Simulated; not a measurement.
C₃H₆BF, SMILES CC1BC1F, a rigid torsion scan

Run with an electronic-structure code through its Python package.

`c3h6bf_torsion.py`:
```python
"""Energy of C3H6BF as one group turns about a bond."""

import dft as az
from ase import Atoms

atoms = Atoms(["C", "C", "B", "C", "F", "H", "H", "H", "H", "H", "H"], positions=[
    [-1.1113, 0.0825, 0.73],
    [-0.1139, 0.4643, -0.3394],
    [1.3878, 0.318, 0.1498],
    [0.7292, -0.6659, -0.8606],
    [1.0744, -0.5263, -2.1832],
    [-1.3665, 1.0458, 1.3291],
    [-0.8077, -0.6915, 1.3986],
    [-2.0604, -0.1626, 0.2062],
    [-0.2992, 1.314, -1.009],
    [2.2151, 0.4583, 1.0513],
    [0.418, -1.6937, -0.4522],
])

# start the scan from a relaxed geometry
first = (
    az.Crystal.molecule_from_ase(atoms).calculation()
    .basis(gaussian="6-31G*")
    .functional("hf")
    .relax(force_tolerance=0.02, max_steps=80)
)
atoms.positions = first.run(threads=1, backend="cpu").report["positions_ang"]

start = atoms.get_dihedral(2, 1, 0, 5)
energies = {}
for turn in range(0, 121, 20):
    turned = atoms.copy()
    turned.set_dihedral(2, 1, 0, 5, start + turn, indices=[0, 5, 6, 7])
    calc = (
        az.Crystal.molecule_from_ase(turned).calculation()
        .basis(gaussian="6-31G*")
        .functional("hf")
    )
    energies[round((start + turn) % 360)] = calc.run(threads=1, backend="cpu").report["free_energy_ev"]
floor = min(energies.values())
print("dihedral B2-C1-C0-H5 (deg)   E - E(min) (kcal/mol)")
for angle, e in sorted(energies.items()):
    print(f"{angle:8d} {23.060548 * (e - floor):14.3f}  " + "#" * int(30 * (e - floor) / max(max(energies.values()) - floor, 1e-9)))
```

Output of `python c3h6bf_torsion.py`:
```text
dihedral B2-C1-C0-H5 (deg)   E - E(min) (kcal/mol)
      84          0.000
     104          0.655  #######
     124          1.990  ######################
     144          2.669  ##############################
     164          2.013  ######################
     184          0.688  #######
     204          0.025
```

The scan is rigid and the energies are electronic, in a modest basis. With rigid groups the curve can differ much from the relaxed path, the start wasn't checked as a minimum of this torsion, and equivalent turns needn't return to the same energy. Timing: 27 s on 1 thread of Intel(R) Xeon(R) Processor @ 2.30GHz, on a shared host, peak memory 0.28 GiB.
